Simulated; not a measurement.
# SnGeTe2: a closer look at a trial structure

The task, for SnGeTe2: see whether it has a gap, which orbitals make up the states near it and how charge is shared, tighten the relaxation, compute its phonons and locate the band edges and the effective masses.

Program: an electronic-structure code. Level of theory: DFT PBE, scalar-relativistic, plane waves, PAW. These are calculated values, not measurements.

### Step 1. The system as given

Symmetry: Pm, No. 6, monoclinic system. The conventional cell has a = 4.543 Å, b = 4.374 Å, c = 6.318 Å, α = 90.00°, β = 92.31°, γ = 90.00°. Sn (site symmetry m) has 6 Te at 3.07 to 3.25 Å in its first shell of neighbours. Ge (site symmetry m) is surrounded by 3 Te at 2.85 to 2.88 Å. Around Te (site symmetry m) lie 1 Ge at 2.85 Å and 4 Sn at 3.07 to 3.25 Å. Te (site symmetry m) has 2 Ge at 2.88 Å and 2 Sn at 3.08 to 3.25 Å in its first shell of neighbours.

Structure file:

```
CELL_PARAMETERS angstrom
4.54278 0.00000 0.00000
0.00000 4.37365 0.00000
-0.25508 0.00000 6.31284
ATOMIC_POSITIONS crystal
Sn 0.50775 0.00000 0.49471
Ge 0.04850 0.50000 0.97398
Te 0.98194 0.50000 0.52382
Te 0.46181 0.00000 0.00750
```

It is the end of an earlier relaxation with the same method, from a generated guess; it needn't be the stable form of this composition. At a tolerance of 0.02 Å it has space group Pm (No. 6); it has 31.36 Å³/atom, an uncorrected energy of -0.17 eV/atom over the elements.

### Step 2. Bands, states and charges

File input.yaml:

```yaml
crystal:
  lattice:
    - [4.5427839, 0.0, 0.0]
    - [0.0, 4.373647, 0.0]
    - [-0.2550846, 0.0, 6.3128386]
  atoms:
    - { symbol: Sn, position: [0.507752, 0.0, 0.494706] }
    - { symbol: Ge, position: [0.048499, 0.5, 0.973975] }
    - { symbol: Te, position: [0.981943, 0.5, 0.523815] }
    - { symbol: Te, position: [0.461806, 0.0, 0.007503] }
basis:
  ecutwfc: 420
kpoints:
  mp_grid: { grid: [8, 8, 6] }
  band_path:
    path:
      - [0.0, 0.0, 0.0]
      - [0.0, 0.5, 0.0]
      - [0.0, 0.5, 0.5]
      - [0.0, 0.0, 0.5]
      - [0.0, 0.0, 0.0]
      - [-0.5, 0.0, 0.5]
      - [-0.5, 0.5, 0.5]
      - [0.0, 0.5, 0.0]
      - [-0.5, 0.5, 0.0]
      - [-0.5, 0.0, 0.0]
      - [0.0, 0.0, 0.0]
    npoints: 14
hamiltonian:
  xc: pbe
scf:
  occupations: { method: gaussian, width: 0.01 }
  n_extra_bands: 10
output:
  forces: true
  stress: true
  eigenvalues: true
  populations: true
  dos: { projected: true, de: 0.02, nscf_kmesh: { grid: [10, 10, 8] } }
  bader: true
  write_density: true
  write_potential: true
  elf: true
  volumetric_format: npy
```

On the command line:

```
$ dft run input.yaml --threads 1 --pin off --max-ram 3072MiB --backend cpu --events-out ev --progress --plain --runs-dir out
```

Output:

```text
Warning: RAYON_NUM_THREADS=1 ignored (pool sized by the plan → 1); use --threads N
scf.n_extra_bands = 10 over 30 filled bands (N_el = 60.0): the run solves 40 bands
Engine: dft, x86_64-unknown-linux-gnu
Pseudopotentials: kind: paw
Pseudopotential: Sn, paw, valence charge 14, recommended cutoff 420 eV (normal), Sn.paw
Pseudopotential: Ge, paw, valence charge 14, recommended cutoff 420 eV (normal), Ge.paw
Pseudopotential: Te, paw, valence charge 16, recommended cutoff 420 eV (normal), Te.paw
Functional definition: PBE
  parameter kappa = 0.804
  parameter beta = 0.06672455060314922
  exchange = pbe_x(kappa = kappa, mu = beta*pi^2/3)
  correlation = pbe_c(beta = beta)
Crystal: 4 atoms, lattice volume = 125.427 Å³
Basis set: ecut = 420 eV, 2483 PW (Γ), exchange–correlation on 64×60×90 points (8 copies of the dense FFT grid, shifted against one another)
Bands: 40, of which v1, the nominal top of the filled ones, is band 30 counted from 1 (29 counted from 0)
Symmetry: 2 space group operations
Space group: Pm (ITA 6), of the structure as read, at distance tolerance 5.0e-5 Å
k-points: 130 of 384 (time reversal used)
Non-local potential: Sn, projectors of the file, l = 0: 2, l = 1: 2, l = 2: 2, l = 3: 2
Non-local potential: Ge, projectors of the file, l = 0: 2, l = 1: 2, l = 2: 3, l = 3: 1
Non-local potential: Te, projectors of the file, l = 0: 2, l = 1: 2, l = 2: 2, l = 3: 2
PAW form: soft (Blöchl's): semilocal exchange-correlation on the pseudo side does not see the compensation charge
PAW one-centre angular grid: Sn, 590 points (default); XC on 64 Gauss nodes
PAW one-centre angular grid: Ge, 590 points (default); XC on 64 Gauss nodes
PAW one-centre angular grid: Te, 590 points (default); XC on 64 Gauss nodes
Initial density: superposition of atomic densities (neutral atoms: chi_scale 0, normalization atom), corrected by the library's trained network
Initial wavefunctions: pseudopotential atomic-orbital guess
Functional: x = pbe(κ = 0.804, μ = 0.2195149727645171), c = pbe(β = 0.06672455060314922)
SCF iter   1: F=—  HF=-24279.799243 eV  |F-HF|=—  |Δ(HF+E_count)|=         —  Δρ=1.33e-3  dr2=3.62e-3  ethr=1.77e-3  ⟨swp⟩=7.7  Hψ=23859  notcnv=0  defer=23
preconditioner: auto → Resta (q_TF=auto, 2.413 Å⁻¹)  ε∞=3.5  [insulator: Δε(μ)=0.152 eV  Ē_g=9.461 eV  σ=0.010 eV  W_gap=1.00  n_scr=30 (ndim 8)  ℏωp=14.8 eV  f_vac=0.016  D(μ)=0.00/eV (n_scr^D=0)  ε∞_Penn≈3.5]
SCF iter   2: F=—  HF=-24279.796489 eV  |F-HF|=—  |Δ(HF+E_count)|=   2.75e-3  Δρ=6.79e-4  dr2=5.99e-4  ethr=6.04e-6  ⟨swp⟩=3.0  Hψ=11741  notcnv=0  defer=415
SCF iter   3: F=—  HF=-24279.796587 eV  |F-HF|=—  |Δ(HF+E_count)|=   9.74e-5  Δρ=2.26e-4  dr2=5.53e-5  ethr=9.98e-7  ⟨swp⟩=2.1  Hψ=7815  notcnv=0  defer=415
SCF iter   4: F=—  HF=-24279.796605 eV  |F-HF|=—  |Δ(HF+E_count)|=   1.79e-5  Δρ=9.35e-5  dr2=9.91e-6  ethr=9.22e-8  ⟨swp⟩=2.0  Hψ=7374  notcnv=0  defer=415
SCF iter   5: F=—  HF=-24279.796613 eV  |F-HF|=—  |Δ(HF+E_count)|=   7.98e-6  Δρ=2.25e-5  dr2=6.95e-7  ethr=1.65e-8  ⟨swp⟩=2.0  Hψ=7385  notcnv=0  defer=415
SCF iter   6: F=—  HF=-24279.796613 eV  |F-HF|=—  |Δ(HF+E_count)|=   3.49e-8  Δρ=8.86e-6  dr2=1.05e-7  ethr=1.67e-10  ⟨swp⟩=15.9  Hψ=41625  notcnv=0
SCF iter   7: F=-24279.796613 eV  HF=-24279.796613 eV  |F-HF|=1.38e-8  |Δ(HF+E_count)|=   8.31e-8  Δρ=2.86e-6  dr2=1.31e-8  ethr=1.67e-10  ⟨swp⟩=9.3  Hψ=30812  notcnv=0
SCF 1 converged in 7 iterations: F = -24279.796613 eV  dr2 = 1.31e-8
NSCF: frozen V_eff on 141 k-points
NSCF: frozen V_eff on 252 k-points
SCF converged after 7 iterations
Free energy (F): -24279.796613 eV
Harris-Foulkes:  -24279.796613 eV  (|F-HF|=1.38e-8)
Internal energy: -24279.796613 eV  (E = F + TS)
E sigma→0 (E₀):  -24279.796613 eV
Fermi energy:    8.545449 eV
--- Per-component energies (eV) ---
  E_band       = -801.795215
  E_kinetic    = 653.856825
  E_local      = -5985.205741  (includes V_loc(G=0)·N_el)
  E_nonlocal   = -239.738207
  E_hartree    = 3275.196610
  E_xc         = -706.113636
  E_vxc        = -367.460035  (∫ρ·V_xc dr)
  E_paw        = -15472.623660  (= ΣΔE_a)
  E_vpaw       = -1413.642390  (= ΣTr[D̂ρ^β])
  E_aug_tail   = -0.000023  (compensation charges beyond the density's cutoff)
  E_ewald      = -5805.168782
  E_smearing   = -0.000000  (= −TS)
  E_closure    = 0.000000  (closes the sum)
  Σ components = -24279.796613   (vs F -24279.796613, Δ=0.00e0)
--- Forces (eV/Å), atoms counted from 1 ---
  atom   1  Sn     0.00447106     0.00000000    -0.00150787
  atom   2  Ge     0.00092259     0.00000000    -0.00628162
  atom   3  Te    -0.00333329     0.00000000     0.00464830
  atom   4  Te    -0.00205987     0.00000000     0.00314498
  max |Σ_I F_I| component: 3.79e-6 eV/Å
--- Stress (GPa, compression-positive) ---
       -0.018036      -0.000000      -0.013936
       -0.000000      -0.012320      -0.000000
       -0.013936      -0.000000       0.007117
  P = ⅓ Tr σ = -0.0077 GPa (-0.077 kbar)
--- Band table (eV; the first three rows and the last of 130) ---
  k-point 0: bands = ["-28.4298", "-28.4279", "-28.4267", "-28.4247", "-28.4214", "-28.4138", "-28.4134", "-28.4116", "-28.4015", "-28.3983", "-16.5205", "-16.5196", "-16.5119", "-16.5084", "-16.5051", "-13.2166", "-13.2060", "-13.2043", "-13.1989", "-13.1950", "-4.1179", "-2.5622", "1.2439", "3.4989", "3.6707", "5.0753", "5.1475", "6.6395", "6.6602", "6.6858", "10.3580", "11.2596", "11.4986", "11.7067", "13.3362", "13.4229", "14.0431", "14.0597", "14.4267", "14.7851"]
  k-point 1: bands = ["-28.4298", "-28.4279", "-28.4267", "-28.4247", "-28.4214", "-28.4138", "-28.4134", "-28.4116", "-28.4015", "-28.3983", "-16.5205", "-16.5196", "-16.5119", "-16.5084", "-16.5051", "-13.2165", "-13.2060", "-13.2043", "-13.1989", "-13.1950", "-4.0445", "-2.7008", "1.2636", "3.2093", "4.0232", "5.1783", "5.2236", "6.4772", "6.5522", "7.1397", "10.3918", "10.6487", "11.5854", "11.6336", "13.1699", "13.1909", "13.9285", "14.0089", "14.2474", "14.3728"]
  k-point 2: bands = ["-28.4298", "-28.4279", "-28.4266", "-28.4247", "-28.4214", "-28.4138", "-28.4134", "-28.4116", "-28.4014", "-28.3983", "-16.5205", "-16.5196", "-16.5119", "-16.5085", "-16.5051", "-13.2163", "-13.2060", "-13.2043", "-13.1990", "-13.1951", "-3.8376", "-3.0314", "1.3740", "2.6732", "4.8415", "5.4372", "5.5286", "6.1695", "6.2300", "7.7523", "9.6231", "10.5790", "11.6782", "11.8168", "12.3081", "12.8055", "12.8890", "13.6335", "14.8790", "15.1727"]
  k-point 129: bands = ["-28.4296", "-28.4274", "-28.4270", "-28.4235", "-28.4217", "-28.4141", "-28.4123", "-28.4120", "-28.4010", "-28.3981", "-16.5216", "-16.5188", "-16.5108", "-16.5094", "-16.5046", "-13.2208", "-13.2074", "-13.2016", "-13.1966", "-13.1922", "-2.5151", "-2.4508", "0.3330", "1.3615", "3.8630", "3.8718", "4.2964", "4.3084", "7.3563", "7.8989", "9.6063", "9.6571", "13.0232", "13.0445", "13.2146", "13.3620", "14.2707", "14.4042", "15.0972", "15.1418"]
--- Löwdin populations: 4 sites ---
  site symbol       q [e]
     0     Sn     13.8671
     1     Ge     14.0539
     2     Te     15.9989
     3     Te     15.9651
  spilling = 0.001917 (of n_electrons = 60.000000)
--- Bader charges: 4 sites ---
  site symbol  charge [e]  shift [e]
     0     Sn      0.6419     0.0000
     1     Ge      0.4018     0.0001
     2     Te     -0.5538     0.0000
     3     Te     -0.4898     0.0000
  estimated error of the sums over rays = 3.2e-4 e
```

It took 1.9 min on 1 thread of Intel Xeon 6975P-C (Granite Rapids), shared host; peak memory 1.1 GiB.

Site by site:

| atom | Löwdin electrons | Bader charge (e) | Bader volume (Å³) |
| --- | --- | --- | --- |
| Sn1 | 13.87 | +0.64 | 26.2 |
| Ge2 | 14.05 | +0.40 | 23.9 |
| Te3 | 16.00 | -0.55 | 37.3 |
| Te4 | 15.97 | -0.49 | 37.9 |

bands.tsv at the labelled points (eV, zero at the valence-band top; the bands nearest the gap):

| point | band 27 | band 28 | band 29 | band 30 | band 31 | band 32 | band 33 | band 34 |
| --- | --- | --- | --- | --- | --- | --- | --- | --- |
| Γ | -3.32 | -1.83 | -1.80 | -1.78 | 1.89 | 2.79 | 3.03 | 3.24 |
| Z | -2.01 | -1.87 | -1.36 | -0.70 | 0.86 | 1.08 | 1.40 | 1.56 |
| D | -1.81 | -1.66 | -0.68 | 0.00 | 0.16 | 0.61 | 0.62 | 0.69 |
| B | -2.81 | -2.51 | -1.87 | -1.45 | 1.80 | 2.20 | 2.48 | 3.21 |
| Γ | -3.32 | -1.83 | -1.80 | -1.78 | 1.89 | 2.79 | 3.03 | 3.24 |
| A | -1.54 | -1.44 | -0.71 | -0.12 | 0.40 | 0.61 | 0.84 | 0.91 |
| E | -4.17 | -4.16 | -1.11 | -0.57 | 1.14 | 1.19 | 4.56 | 4.58 |
| Z | -2.01 | -1.87 | -1.36 | -0.70 | 0.86 | 1.08 | 1.40 | 1.56 |
| C2 | -3.43 | -3.38 | -3.27 | -3.13 | 2.11 | 2.33 | 4.60 | 4.90 |
| Y2 | -2.13 | -1.55 | -0.98 | -0.56 | 1.13 | 1.28 | 1.40 | 1.66 |
| Γ | -3.32 | -1.83 | -1.80 | -1.78 | 1.89 | 2.79 | 3.03 | 3.24 |

Highest filled and lowest empty level along the path:

```
distance (1/Å)  highest filled (eV)  lowest empty (eV)
          0.00                -1.78               1.89
          0.21                -1.41               2.05
          0.41                -0.80               1.21
          0.62                -0.59               0.77
          0.79                -0.68               0.83
          0.93                -0.54               0.62
          1.07                -0.26               0.33
          1.22                 0.00               0.16
          1.42                -0.37               0.56
          1.63                -0.98               1.23
          1.83                -1.39               1.73
          2.01                -1.10               1.47
          2.15                -0.78               1.30
          2.29                -1.44               1.93
          2.43                -1.78               1.89
          2.67                -1.39               1.91
          2.91                -0.78               1.41
          3.15                -0.33               0.68
          3.37                -0.36               0.45
          3.58                -0.61               0.75
          3.78                -0.59               1.03
          3.99                -0.57               1.14
          4.22                -1.43               1.76
          4.46                -2.00               2.06
          4.70                -0.79               0.77
          4.92                -0.75               0.77
          5.12                -1.81               1.93
          5.32                -2.85               2.33
          5.51                -3.13               2.11
          5.72                -2.58               2.35
          5.92                -1.40               1.88
          6.13                -0.55               0.79
          6.33                -0.30               0.91
          6.53                -0.52               1.18
          6.73                -1.37               1.88
          6.92                -1.78               1.89
```

States per cell in windows of 1 eV, from dos.tsv and pdos.tsv (zero at the valence-band top):

| from | to | total | Sn 5s | Sn 5p | Ge 4s | Ge 4p | Te 5p |
| --- | --- | --- | --- | --- | --- | --- | --- |
| -8 | -7 | 2.15 | 0.73 | 0.02 | 0.71 | 0.02 | 0.49 |
| -7 | -6 | 0.84 | 0.45 | 0.02 | 0.06 | 0.00 | 0.18 |
| -6 | -5 | 0.15 | 0.07 | 0.00 | 0.02 | 0.00 | 0.02 |
| -5 | -4 | 1.38 | 0.03 | 0.31 | 0.01 | 0.26 | 0.75 |
| -4 | -3 | 2.91 | 0.04 | 0.50 | 0.03 | 0.54 | 1.75 |
| -3 | -2 | 3.56 | 0.06 | 0.44 | 0.06 | 0.58 | 2.33 |
| -2 | -1 | 2.76 | 0.12 | 0.26 | 0.16 | 0.40 | 1.75 |
| -1 | 0 | 1.39 | 0.19 | 0.15 | 0.07 | 0.09 | 0.84 |
| 0 | 1 | 0.90 | 0.01 | 0.33 | 0.01 | 0.34 | 0.10 |
| 1 | 2 | 3.18 | 0.03 | 1.02 | 0.04 | 1.13 | 0.64 |
| 2 | 3 | 3.11 | 0.03 | 0.80 | 0.02 | 0.94 | 0.85 |
| 3 | 4 | 2.83 | 0.02 | 0.71 | 0.01 | 0.72 | 0.83 |
| 4 | 5 | 2.57 | 0.01 | 0.54 | 0.01 | 0.37 | 0.60 |
| 5 | 6 | 2.78 | 0.00 | 0.36 | 0.00 | 0.16 | 0.36 |

A further 45 or so states lie below the table's range.

Density in a lattice plane of the grid's cell (edges 4.54 and 6.32 Å, at 0.000 of the third edge), which holds Sn and Te.

Values in e/Å³, 12 rows by 8 columns:
```
 0.04  0.12  0.44  2.63  3.95  0.71  0.18  0.05
 0.03  0.06  0.18  0.40  0.46  0.25  0.08  0.03
 0.02  0.03  0.07  0.15  0.18  0.12  0.05  0.02
 0.03  0.04  0.08  0.23  0.40  0.27  0.10  0.04
 0.05  0.06  0.18  1.13  4.09  1.66  0.23  0.07
 0.05  0.07  0.29  3.51 15.54  4.84  0.35  0.09
 0.04  0.06  0.21  1.61  5.42  1.81  0.22  0.06
 0.02  0.03  0.10  0.31  0.52  0.29  0.09  0.03
 0.02  0.03  0.09  0.20  0.26  0.16  0.06  0.02
 0.02  0.06  0.19  0.48  0.61  0.35  0.11  0.03
 0.04  0.11  0.45  3.48  6.24  0.99  0.21  0.05
 0.05  0.15  0.65  9.61 15.03  1.96  0.26  0.06
```
Columns run along the first of these edges and rows up along the second, over one cell in 8 and 12 even steps from the bottom left corner. Atoms in the plane (fractional): Sn at (0.51, 0.49), Te at (0.46, 0.01).

ELF in the same plane.

Ten even steps from ' ' (0.00) to '@' (0.69):
```
..::**%%%%**==..  ..--**%%@@@@++..  
  ::++##%%##**++==++**%%@@@@##--..  
  ..--++##%%%%####%%%%@@@@%%++::    
    ..::==**##%%%%%%%%##**==::      
        ..::==++++++++==--....      
        ..::--==++======--::..      
      ..::==++++++++++======--....  
    ..::==++++++==----======--::....
    ..--++++++--      ::======--....
......--++++==..        --====--::..
    ..--++++==::      ..======--....
    ..::==++++==::::::======--::..  
      ..--================--::..    
      ..::--==++++++======::..      
      ..::==**########**++--..      
    ..--++##%%@@@@@@@@@@%%**--..    
  ..--**%%%%%%########%%@@@@**--..  
  ..==##%%##**==----++##%%@@%%==..  
  ::++%%##**==..    ..++##@@@@++..  
..::**%%##**::      ..==##@@@@++::  
```
Columns run along the first of these edges and rows up along the second, over one cell in 18 and 20 even steps from the bottom left corner. Atoms in the plane (fractional): Sn at (0.51, 0.49), Te at (0.46, 0.01).

Both are smooth fields of the valence electrons: close to the nuclei they are not physical.

Outside the cores ELF peaks at 0.72 beside Te, off the lines to its neighbours, 1.4 Å from Te; 0.67 on the Te–Ge line, 1.3 Å from Te; 0.67 on the Te–Sn line, 1.3 Å from Te.

### Step 3. Relaxing to 0.001 eV/Å, on the response runs' mesh and smearing

File input.yaml:

```yaml
crystal:
  lattice:
    - [4.5427839, 0.0, 0.0]
    - [0.0, 4.373647, 0.0]
    - [-0.2550846, 0.0, 6.3128386]
  atoms:
    - { symbol: Sn, position: [0.507752, 0.0, 0.494706] }
    - { symbol: Ge, position: [0.048499, 0.5, 0.973975] }
    - { symbol: Te, position: [0.981943, 0.5, 0.523815] }
    - { symbol: Te, position: [0.461806, 0.0, 0.007503] }
basis:
  ecutwfc: 420
kpoints:
  mp_grid: { grid: [8, 8, 6] }
hamiltonian:
  xc: pbe
scf:
  occupations: { method: gaussian, width: 0.01 }
output:
  forces: true
  stress: true
  eigenvalues: true
  write_density: true
  write_potential: true
  elf: true
  volumetric_format: npy
relax:
  adjacent_minimum: "off"
  f_tol: 0.001
  max_steps: 60
  cell: { stress_tol: 0.01 }
```

On the command line:

```
$ dft run input.yaml --threads 1 --pin off --max-ram 3072MiB --backend cpu --events-out ev --progress --plain --runs-dir out
```

Output (excerpt; [...] marks lines left out):

```text
Warning: RAYON_NUM_THREADS=1 ignored (pool sized by the plan → 1); use --threads N
[...]
[... 5 set-up lines as earlier in the session ...]
[...]
Crystal: 4 atoms, lattice volume = 125.427 Å³
Basis set: ecut = 420 eV, 2483 PW (Γ), exchange–correlation on 64×60×90 points (8 copies of the dense FFT grid, shifted against one another)
Bands: 36, of which v1, the nominal top of the filled ones, is band 30 counted from 1 (29 counted from 0)
[... 2 set-up lines as earlier in the session ...]
k-points: 130 of 384 (time reversal used)
[...]
        0.003045      -0.000000      -0.001810
       -0.000000       0.000705      -0.000000
       -0.001810      -0.000000       0.003954
  P = ⅓ Tr σ = 0.0026 GPa (0.026 kbar)
--- Band table (eV; the first three rows and the last of 130) ---
[...]
--- Relaxed structure (4 steps of the walk, 4 accepted, 1 SCFs on fresh bases) ---
  F+E_penalty+E_count = -24279.79664762 eV   max|allowed force component| = 9.694e-4 eV/Å   (the final SCF, on the basis selected at the relaxed cell)
  cell:  # Å, volume = 125.4813 Å³
    - [4.542295131002934, 1.9575690453997858e-32, -0.004405218700945965]
    - [1.8846848477000275e-32, 4.373811519729288, 2.0193051939643152e-32]
    - [-0.26117882720122443, 2.804705933774901e-32, 6.316272500356262]
  atoms:
    - { symbol: Sn, position: [0.508164093874971, 6.842277657836021e-49, 0.49448351711038496] }
    - { symbol: Ge, position: [0.04837185668220027, 0.49999999999999994, 0.9735477342111866] }
    - { symbol: Te, position: [0.9817293272791002, 0.49999999999999994, 0.5241537334174452] }
    - { symbol: Te, position: [0.4617347221637282, 2.45894353328482e-49, 0.007814015260983312] }
```

It took 2.2 min on 1 thread of Intel Xeon 6975P-C (Granite Rapids), shared host; peak memory 0.76 GiB.

Relaxation path:

| step | energy from step 1 (eV/cell) | largest force component (eV/Å) | pressure (GPa) | volume (Å³) |
| --- | --- | --- | --- | --- |
| 1 | 0.0000 | 0.0063 | -0.01 | 125.43 |
| 2 | 0.0000 | 0.0030 | 0.01 | 125.42 |
| 3 | 0.0000 | 0.0019 | 0.00 | 125.46 |
| 4 | 0.0000 | 0.0010 | 0.00 | 125.48 |
| 5 | 0.0000 | 0.0010 | 0.00 | 125.48 |

Step 1 is the start. Step 5 repeats the geometry before it on a plane-wave basis chosen anew for that cell, so its energy need not be comparable with the rows above.

|  | before | after | change |
| --- | --- | --- | --- |
| a (Å) | 4.543 | 4.542 | 0.0 % |
| b (Å) | 4.374 | 4.374 | 0.0 % |
| c (Å) | 6.318 | 6.322 | +0.1 % |
| β (°) | 92.31 | 92.42 | +0.1 % |
| volume (Å³/atom) | 31.36 | 31.37 | 0.0 % |
| shortest distance (Å) | 2.848 | 2.844 | -0.1 % |
| space group (0.01 Å) | Pm | Pm | same |

Forces and stress were held to the start's 2 operations: a distortion of lower symmetry was not tested.

Density in a lattice plane of the grid's cell (edges 4.54 and 6.32 Å, at 0.000 of the third edge), which holds Sn and Te.

Ten even steps from '0' (0.02 e/Å³) to '9' (16.60 e/Å³):
```
000000145520000000
000000011100000000
000000000000000000
000000000000000000
000000000000000000
000000000000000000
000000000000000000
000000001110000000
000000013542000000
000000026973100000
000000014652000000
000000001210000000
000000000000000000
000000000000000000
000000000000000000
000000000000000000
000000000000000000
000000012210000000
000000147631000000
000000269951000000
```
Columns run along the first of these edges and rows up along the second, over one cell in 18 and 20 even steps from the bottom left corner. Atoms in the plane (fractional): Sn at (0.51, 0.49), Te at (0.46, 0.01).

ELF in the same plane.

Values, 12 rows by 8 columns:
```
0.06 0.44 0.54 0.33 0.26 0.56 0.67 0.13
0.03 0.21 0.54 0.58 0.60 0.65 0.38 0.05
0.02 0.04 0.16 0.34 0.39 0.27 0.10 0.03
0.04 0.04 0.20 0.35 0.36 0.33 0.23 0.07
0.06 0.10 0.36 0.34 0.15 0.29 0.30 0.13
0.07 0.14 0.36 0.17 0.00 0.11 0.31 0.16
0.05 0.11 0.35 0.30 0.09 0.27 0.28 0.12
0.03 0.06 0.26 0.33 0.32 0.30 0.21 0.06
0.01 0.05 0.26 0.48 0.55 0.43 0.18 0.03
0.03 0.22 0.58 0.57 0.57 0.65 0.51 0.08
0.05 0.42 0.53 0.27 0.14 0.50 0.68 0.16
0.08 0.50 0.49 0.05 0.02 0.41 0.69 0.18
```
Columns run along the first of these edges and rows up along the second, over one cell in 8 and 12 even steps from the bottom left corner. Atoms in the plane (fractional): Sn at (0.51, 0.49), Te at (0.46, 0.01).

Both are smooth fields of the valence electrons: close to the nuclei they are not physical.

Maxima of ELF outside the ion cores: 0.72 beside Te, off the lines to its neighbours, 1.4 Å from Te; 0.67 on the Te–Ge line, 1.3 Å from Te; 0.67 on the Te–Sn line, 1.3 Å from Te.

[end of part 1 of 2]
